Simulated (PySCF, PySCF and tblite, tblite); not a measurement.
# C2H6N2OSi: a path driven as rotation about a bond, and NMR exchange, part 2 of 2

PySCF and tblite. Atoms count from 0. The steps go on from the part before.

## Step 8: Shieldings, saddle of leg 1: PBE0/pcSseg-1

The job: settings as JSON, then the geometry in Å.

```
{"job": {"kind": "nmr", "xc": "PBE0", "basis": "pcSseg-1", "pop": false}, "charge": 0, "multiplicity": 1}
N     -2.154476     1.383796     0.103659
C     -1.982897     0.152734    -0.086519
Si    -0.365773    -0.856494    -0.008117
N      0.859632     0.383346    -0.029561
C      2.196415    -0.004480     0.130939
O      2.797345    -0.745598    -0.584792
H     -1.303337     1.902673     0.326157
H     -2.893389    -0.400074    -0.310766
H     -0.350161    -1.822601    -1.107488
H     -0.220195    -1.499013     1.296402
H      0.765095     1.067859    -0.768642
H      2.651740     0.437851     1.038728
```

The log of the run:

```text
coarse grid: 10728 points
cycle   1  E = -553.3716189409  dE =  8.247e-01  |g| = 8.341e-01  |ddm| = 3.134e+00
cycle   2  E = -552.9828792440  dE =  3.887e-01  |g| = 1.640e+00  |ddm| = 1.693e+00
cycle   3  E = -553.5061908274  dE = -5.233e-01  |g| = 1.806e-01  |ddm| = 1.230e+00
cycle   4  E = -553.5117884468  dE = -5.598e-03  |g| = 8.174e-02  |ddm| = 1.976e-01
cycle   5  E = -553.5130295632  dE = -1.241e-03  |g| = 2.110e-02  |ddm| = 6.582e-02
cycle   6  E = -553.5131148779  dE = -8.531e-05  |g| = 8.997e-03  |ddm| = 1.728e-02
cycle   7  E = -553.5131308603  dE = -1.598e-05  |g| = 2.301e-03  |ddm| = 6.121e-03
cycle   8  E = -553.5131319370  dE = -1.077e-06  |g| = 6.481e-04  |ddm| = 2.239e-03
final grid: 99768 points
cycle   9  E = -553.5538178668  dE = -6.310e-06  |g| = 1.240e-02  |ddm| = 1.970e-02
cycle  10  E = -553.5537386996  dE =  7.917e-05  |g| = 2.395e-02  |ddm| = 2.255e-02
cycle  11  E = -553.5538465044  dE = -1.078e-04  |g| = 1.918e-03  |ddm| = 1.527e-02
cycle  12  E = -553.5538473082  dE = -8.038e-07  |g| = 2.116e-04  |ddm| = 1.600e-03
cycle  13  E = -553.5538473164  dE = -8.184e-09  |g| = 1.140e-04  |ddm| = 2.938e-04
cycle  14  E = -553.5538473189  dE = -2.479e-09  |g| = 4.174e-05  |ddm| = 9.173e-05
cycle  15  E = -553.5538473192  dE = -3.487e-10  |g| = 1.371e-05  |ddm| = 3.350e-05
converged SCF energy = -553.5538473192

GIAO shielding tensors (ppm)
atom      isotropic    diamagn.    paramagn.     s11        s22        s33       span
  0 N     -185.265     323.390    -508.655   -681.797   -145.228    271.230    953.027
  1 C       -1.787     258.723    -260.510   -124.277    -15.081    133.997    258.274
  2 Si     410.552     882.355    -471.803    352.807    425.895    452.953    100.146
  3 N      191.330     329.361    -138.032    136.127    178.309    259.553    123.426
  4 C        1.039     244.115    -243.076   -101.533     18.189     86.461    187.995
  5 O     -331.214     398.175    -729.388   -803.752   -478.787    288.899   1092.651
  6 H       17.606      36.033     -18.427      1.608     23.756     27.454     25.846
  7 H       22.411      28.726      -6.314     18.492     22.293     26.449      7.957
  8 H       26.814      30.517      -3.703     22.980     25.382     32.080      9.100
  9 H       27.055      30.453      -3.398     23.928     25.797     31.440      7.511
 10 H       30.099      34.984      -4.886     25.039     27.418     37.839     12.800
 11 H       22.203      26.326      -4.122     18.154     22.065     26.391      8.237
```

Run time: 11 s. Hardware: 1 thread of Arm Neoverse V2, shared host; peak memory 0.69 GiB.

In short: HOMO -7.23 eV, LUMO -1.12 eV; dipole 0.56 D.

## Step 9: Shieldings, end: PBE0/pcSseg-1

The job: settings as JSON, then the geometry in Å.

```
{"job": {"kind": "nmr", "xc": "PBE0", "basis": "pcSseg-1", "pop": false}, "charge": 0, "multiplicity": 1}
N     -2.060356     1.451811     0.100905
C     -1.978378     0.197428     0.128513
Si    -0.424275    -0.898671     0.299644
N      0.906236     0.143385    -0.137985
C      2.200564     0.016204     0.235903
O      3.101786     0.704465    -0.158824
H     -1.172693     1.950263     0.180684
H     -2.935902    -0.315881     0.053014
H     -0.506289    -2.031460    -0.622850
H     -0.234090    -1.298110     1.691156
H      0.771067     0.884579    -0.817278
H      2.337374    -0.800263     0.965134
```

The log of the run:

```text
coarse grid: 10728 points
cycle   1  E = -553.3940316602  dE =  8.404e-01  |g| = 8.474e-01  |ddm| = 3.120e+00
cycle   2  E = -552.8382619696  dE =  5.558e-01  |g| = 1.842e+00  |ddm| = 2.257e+00
cycle   3  E = -553.5329833085  dE = -6.947e-01  |g| = 1.944e-01  |ddm| = 1.759e+00
cycle   4  E = -553.5387339047  dE = -5.751e-03  |g| = 1.098e-01  |ddm| = 2.040e-01
cycle   5  E = -553.5410046643  dE = -2.271e-03  |g| = 2.558e-02  |ddm| = 7.972e-02
cycle   6  E = -553.5411333986  dE = -1.287e-04  |g| = 1.131e-02  |ddm| = 2.254e-02
cycle   7  E = -553.5411593089  dE = -2.591e-05  |g| = 3.011e-03  |ddm| = 7.936e-03
cycle   8  E = -553.5411611885  dE = -1.880e-06  |g| = 7.906e-04  |ddm| = 2.819e-03
final grid: 99768 points
cycle   9  E = -553.5811595245  dE = -7.414e-06  |g| = 1.204e-02  |ddm| = 1.887e-02
cycle  10  E = -553.5810859472  dE =  7.358e-05  |g| = 2.311e-02  |ddm| = 2.231e-02
cycle  11  E = -553.5811867221  dE = -1.008e-04  |g| = 2.048e-03  |ddm| = 1.531e-02
cycle  12  E = -553.5811876562  dE = -9.340e-07  |g| = 2.307e-04  |ddm| = 1.845e-03
cycle  13  E = -553.5811876609  dE = -4.763e-09  |g| = 1.872e-04  |ddm| = 2.990e-04
cycle  14  E = -553.5811876685  dE = -7.577e-09  |g| = 2.982e-05  |ddm| = 1.234e-04
cycle  15  E = -553.5811876687  dE = -1.639e-10  |g| = 1.090e-05  |ddm| = 2.848e-05
converged SCF energy = -553.5811876687

GIAO shielding tensors (ppm)
atom      isotropic    diamagn.    paramagn.     s11        s22        s33       span
  0 N     -189.021     323.185    -512.206   -692.070   -145.819    270.827    962.897
  1 C        0.118     258.319    -258.201   -120.314    -13.453    134.122    254.435
  2 Si     408.151     881.965    -473.814    369.836    407.044    447.574     77.738
  3 N      156.055     330.461    -174.407     49.909    168.017    250.238    200.329
  4 C       22.307     244.479    -222.172    -77.627     50.060     94.487    172.114
  5 O     -135.310     396.670    -531.980   -439.424   -267.574    301.069    740.492
  6 H       17.481      36.102     -18.621      1.024     24.069     27.352     26.327
  7 H       22.370      28.329      -5.959     18.645     22.095     26.370      7.726
  8 H       26.784      29.886      -3.102     23.119     25.167     32.065      8.947
  9 H       26.695      30.094      -3.399     23.978     25.296     30.810      6.833
 10 H       27.721      35.663      -7.942     23.671     25.815     33.678     10.007
 11 H       23.545      27.536      -3.991     19.701     24.520     26.414      6.713
```

Wall time 11 s (1 thread of Arm Neoverse V2, shared host); peak memory 0.69 GiB.

In short: HOMO -7.52 eV, LUMO -1.32 eV; dipole 3.14 D.

## Step 10: Single-point energy: PBE0/pcSseg-1

The job: settings as JSON, then the geometry in Å.

```
{"job": {"kind": "sp", "xc": "PBE0", "basis": "pcSseg-1", "pop": false}, "charge": 0, "multiplicity": 1}
N     -2.119703     1.114021    -0.849628
C     -1.371264     2.079793    -0.553123
Si     0.519348     2.095156    -0.302628
N      0.897307     0.450098     0.062723
C      2.207924    -0.012731     0.216944
O      2.802849    -0.639199    -0.601852
H     -1.640574     0.220191    -0.971193
H     -1.888180     3.031427    -0.442483
H      0.845141     3.017258     0.793533
H      1.215852     2.459951    -1.533348
H      0.202782    -0.159223     0.465524
H      2.676881     0.282808     1.181563
```

The log of the run:

```text
coarse grid: 10728 points
cycle   1  E = -553.3636504905  dE =  8.407e-01  |g| = 8.451e-01  |ddm| = 3.144e+00
cycle   2  E = -552.9353546009  dE =  4.283e-01  |g| = 1.698e+00  |ddm| = 1.884e+00
cycle   3  E = -553.5037388201  dE = -5.684e-01  |g| = 1.733e-01  |ddm| = 1.401e+00
cycle   4  E = -553.5086215021  dE = -4.883e-03  |g| = 8.552e-02  |ddm| = 1.917e-01
cycle   5  E = -553.5099957181  dE = -1.374e-03  |g| = 1.834e-02  |ddm| = 7.158e-02
cycle   6  E = -553.5100576500  dE = -6.193e-05  |g| = 8.974e-03  |ddm| = 1.665e-02
cycle   7  E = -553.5100736392  dE = -1.599e-05  |g| = 2.445e-03  |ddm| = 6.075e-03
cycle   8  E = -553.5100748291  dE = -1.190e-06  |g| = 7.006e-04  |ddm| = 2.338e-03
final grid: 99768 points
cycle   9  E = -553.5508525334  dE = -8.355e-06  |g| = 1.218e-02  |ddm| = 2.010e-02
cycle  10  E = -553.5507788347  dE =  7.370e-05  |g| = 2.329e-02  |ddm| = 2.258e-02
cycle  11  E = -553.5508802007  dE = -1.014e-04  |g| = 1.958e-03  |ddm| = 1.502e-02
cycle  12  E = -553.5508810320  dE = -8.312e-07  |g| = 2.196e-04  |ddm| = 1.640e-03
cycle  13  E = -553.5508810389  dE = -6.883e-09  |g| = 1.418e-04  |ddm| = 2.939e-04
cycle  14  E = -553.5508810429  dE = -4.093e-09  |g| = 4.010e-05  |ddm| = 1.032e-04
cycle  15  E = -553.5508810433  dE = -3.101e-10  |g| = 1.456e-05  |ddm| = 3.242e-05
converged SCF energy = -553.5508810433
```

It took 6 s on 1 thread of Arm Neoverse V2, shared host; peak memory 0.56 GiB.

Key values: HOMO -7.33 eV, LUMO -1.15 eV; dipole 2.47 D.

## Step 11: The path in numbers

The job: settings as JSON, then the geometry in Å.

```
{"job": {"smiles": "N=C[SiH2]NC=O", "charge": 0, "mult": 1, "motion": "rotation", "what": "amide", "atoms": [4, 3], "drives": [{"terms": [["t", [5, 4, 3, 2], 0.25], ["t", [5, 4, 3, 10], 0.25], ["t", [11, 4, 3, 2], 0.25], ["t", [11, 4, 3, 10], 0.25]], "by": 180, "n": 12}], "flip": [4, 3], "study": "path", "level": {"kind": "nmr", "xc": "PBE0", "basis": "pcSseg-1"}, "fields": [200, 600, 800], "first": 0, "seed": 963, "kind": "path"}, "charge": 0, "multiplicity": 1}
N     -2.224070     1.287226     0.401028
C     -1.951224     0.136702    -0.030306
Si    -0.323316    -0.854479     0.143379
N      0.907651     0.401930     0.048245
C      2.165765    -0.043656     0.191396
O      2.400976    -1.209875     0.389050
H     -1.465129     1.752467     0.901965
H     -2.776628    -0.350367    -0.546340
H     -0.169236    -1.764600    -0.984329
H     -0.267433    -1.459642     1.469255
H      0.749906     1.378362    -0.145019
H      2.953936     0.725247     0.119203
```

The log of the run:

```text
stationary points (kcal/mol above the start)
  n  kind          group   xTB      DFT    lowest mode
  0  minimum      C1       0.00     0.00      49.2
  1  saddle       C1      16.27    17.81    -447.5
  2  saddle       C1      18.18    19.72    -587.9
  3  minimum      C1       0.74     0.72      43.4

GFN2-xTB energies: T/K, barrier G, reaction G (kcal/mol), k forward, k back (1/s)
 150.00    15.31     0.63   1.59e-10   1.31e-09
 200.00    15.34     0.59   7.53e-05   0.000334
 250.00    15.39     0.55      0.204       0.62
 298.15    15.44     0.52         35       83.7
 350.00    15.51     0.48   1.89e+03   3.76e+03
 400.00    15.58     0.44   3.41e+04   5.92e+04
 500.00    15.74     0.37   2.01e+06   2.91e+06

PBE0/pcSseg-1 + D3(BJ) energies: T/K, barrier G, reaction G (kcal/mol), k forward, k back (1/s)
 150.00    16.84     0.61   9.24e-13   7.12e-12
 200.00    16.88     0.57   1.59e-06   6.67e-06
 250.00    16.92     0.53    0.00929     0.0271
 298.15    16.97     0.49       2.63       6.06
 350.00    17.04     0.46        209        402
 400.00    17.11     0.42   4.94e+03   8.36e+03
 500.00    17.27     0.35   4.29e+05   6.08e+05
```

Barriers by level (kcal/mol; entropies in cal/(mol K)). Zero-point and thermal terms come from xTB in every row. ΔG‡ leaves symmetry out; the rate counts one path and all 2 saddles; effective ΔG‡, where given, is the barrier that would give that rate by Eyring's equation alone:

| level | ΔE‡ | with zero-point | ΔH‡ | ΔS‡ | ΔG‡ (298 K) | ΔE of reaction | k at 298 K (1/s) | effective ΔG‡ |
| --- | --- | --- | --- | --- | --- | --- | --- | --- |
| GFN2-xTB | 16.27 | 15.26 | 15.01 | -1.5 | 15.44 | 0.74 | 35 | 15.35 |
| PBE0/pcSseg-1 + D3(BJ) | 17.81 | 16.80 | 16.54 | -1.5 | 16.97 | 0.72 | 2.6 | 16.88 |

Sites that the driver pairs across this motion, and where their lines would merge (no couplings; faster rotations or exchange between molecules can average them sooner):

| nucleus | sites: shielding (ppm) | proton frequency (MHz) | spread (Hz) | coalescence (K) | lines at 298 K |
| --- | --- | --- | --- | --- | --- |
| ¹⁷O | O5: -119.3; O5 (end): -135.3 | 800 | 1732 | 384 | – |
| ¹³C | C1: -6.0; C1 (end): 0.1 | 800 | 1227 | 378 | – |
| ¹³C | C4: 17.7; C4 (end): 22.3 | 800 | 932 | 374 | – |
| ¹⁵N | N0: -181.3; N0 (end): -189.0 | 800 | 626 | 367 | – |
| ²⁹Si | Si2: 412.0; Si2 (end): 408.2 | 800 | 605 | 367 | – |
| ¹⁵N | N3: 149.3; N3 (end): 156.1 | 800 | 549 | 365 | – |
| ¹H | H6: 18.15; H6 (end): 17.48 | 800 | 537 | 365 | – |
| ¹H | H11: 23.21; H11 (end): 23.55 | 800 | 265 | 354 | – |

Rows that set an atom against itself at the end compare its shielding in the two forms.

Lines of quadrupolar nuclei are broad, so their coalescence could hardly be seen.

## Step 12: Nudged elastic band

The job: settings as JSON, then the geometry in Å.

```
{"job": {"start": "idpp", "steps": 3, "xc": "GFN2-xTB", "basis": "xTB", "kind": "neb"}, "charge": 0, "multiplicity": 1}
N     -2.224070     1.287226     0.401028
C     -1.951224     0.136702    -0.030306
Si    -0.323316    -0.854479     0.143379
N      0.907651     0.401930     0.048245
C      2.165765    -0.043656     0.191396
O      2.400976    -1.209875     0.389050
H     -1.465129     1.752467     0.901965
H     -2.776628    -0.350367    -0.546340
H     -0.169236    -1.764600    -0.984329
H     -0.267433    -1.459642     1.469255
H      0.749906     1.378362    -0.145019
H      2.953936     0.725247     0.119203
```

The log of the run:

```text
image   E - E0 / eV
  0       0.0000
  1       0.1355
  2       0.4256
  3       0.9224
  4       0.4725
  5       0.1942
  6       0.0321
```

This input is unsound on purpose: too few band steps.

The run did not converge, so its numbers are no properties of the molecule.

## Step 13: Outcome

What follows sums up all 2 parts.

| quantity | value |
| --- | --- |
| barrier (PBE0/pcSseg-1 + D3(BJ)) | ΔE‡ 17.8, ΔG‡(298 K) 17.0 kcal/mol |
| barrier (GFN2-xTB) | ΔE‡ 16.3 kcal/mol |
| rate at 298 K | 2.6 s⁻¹ |
| end of the path | 0.7 kcal/mol from the start |
| stages that failed or stayed incomplete | 1 |

The barrier is 17.8 kcal/mol at the DFT level (xTB: 16.3); with thermal terms and the count of paths the DFT value gives a rate of 2.6 s⁻¹ at 298 K. An error of 1.4 kcal/mol changes that rate tenfold.
